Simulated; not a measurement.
# RbAl2W3: from a guess to a relaxed structure, part 4 of 4

Aim: relax a trial structure of RbAl2W3 and see where it ends.

DFT PBE, scalar-relativistic, plane waves, PAW. Earlier steps stand in the parts before.

## 5. Variant: ecutwfc 400 eV, occupations.method fermi_dirac, occupations.width 0.005

Input file input.yaml:

```yaml
crystal:
  lattice:
    - [-2.7024652242, 3.6433280067, 3.6834672803]
    - [2.7024652242, -3.6433280067, 3.6834672803]
    - [2.7024652242, 3.6433280067, -3.6834672803]
  atoms:
    - { symbol: Rb, position: [0.5, 0.0, 0.5] }
    - { symbol: Al, position: [0.8245673206, 0.8245673206, 0.0] }
    - { symbol: Al, position: [0.1754326794, 0.1754326794, 0.0] }
    - { symbol: W, position: [0.3253166825, 0.5, 0.8253166825] }
    - { symbol: W, position: [0.6746833175, 0.5, 0.1746833175] }
    - { symbol: W, position: [0.0, 0.5, 0.5] }
basis:
  ecutwfc: "400 eV"
kpoints:
  mp_grid: { grid: [10, 10, 10] }
hamiltonian:
  xc: pbe
scf:
  occupations: { method: fermi_dirac, width: 0.005 }
output:
  forces: true
  eigenvalues: true
  stress: true
```

Command:

```bash
$ dft run input.yaml --threads 1 --pin off --max-ram 2560MiB --backend cpu --events-out ev --progress --plain --runs-dir out
```

Log (excerpt; [...] marks lines left out):

```text
Warning: basis.ecutwfc = 400 eV is below the records' recommended 420 eV, and the density's cutoff is lower with it unless basis.ecutrho_ratio is high enough to keep the records' density cutoff: compare with a run at a higher cutoff
Warning: RAYON_NUM_THREADS=1 ignored (pool sized by the plan → 1); use --threads N
[...]
Pseudopotentials: kind: paw
Pseudopotential: Rb, paw, valence charge 9, recommended cutoff 420 eV (normal), Rb.paw
Pseudopotential: Al, paw, valence charge 3, recommended cutoff 420 eV (normal), Al.paw
[...]
--- Forces (eV/Å), atoms counted from 1 ---
  atom   1  Rb     0.00000000     0.00000000     0.00000000
  atom   2  Al     0.00000000     0.00000000    -0.00006147
  atom   3  Al     0.00000000     0.00000000     0.00006147
  atom   4  W      0.00000000    -0.00112979     0.00000000
  atom   5  W      0.00000000     0.00112979     0.00000000
  atom   6  W      0.00000000     0.00000000     0.00000000
[...]
--- Stress (GPa, compression-positive) ---
        0.022447       0.000000       0.000000
        0.000000      -0.046995       0.000000
        0.000000       0.000000      -0.045988
  P = ⅓ Tr σ = -0.0235 GPa (-0.235 kbar)
--- Band table (eV; the first three rows and the last of 171) ---
[...]
```

It took 58 s on 1 thread of Intel Xeon Platinum 8259CL at 2.50GHz (Skylake/Cascade Lake), shared host; peak memory 0.82 GiB.

```csv
run,ending,energy change,pressure (GPa),gap (eV),force (eV/Å),cycles,time
step 4,converged,0,0.0,0.00,0.01,-,5.1 min
variant,converged,+0.5 meV/atom (σ→0),0.0,0.00,0.00,7,58 s
```

Changing the cutoff and smearing moves the energy by +0.5 meV/atom (σ→0 values). More than one kind of setting changed, and this run alone doesn't tell their shares apart. The log warns that the cutoff is under what these potentials recommend, so the shift holds truncation error.

## 6. Summary of results

This closing draws on all 4 parts. Changes of volume or cell count from the first structure of part 1.

```
                              quantity                                                                      value
symmetry at the end (tolerance 0.05 Å)                                                  space group Immm (No. 71)
                     conventional cell  a = 5.405 Å, b = 7.287 Å, c = 7.367 Å, α = 90.00°, β = 90.00°, γ = 90.00°
                                volume                                                              24.18 Å³/atom
              energy over the elements                                                              +1.88 eV/atom
                       gap on the mesh                                                               none (metal)
```

In words: The space group Immm (No. 71) is kept, and the volume per atom grows by 16.2 % from the first guess. With a positive formation energy it can't be a ground state. No finished test with a distortion of lower symmetry is shown, so the end may be a saddle point. The runs treat W without spin-orbit coupling. Where forces pass 15 eV/Å atoms stand far too close, the PAW spheres overlap strongly and those numbers are rough.
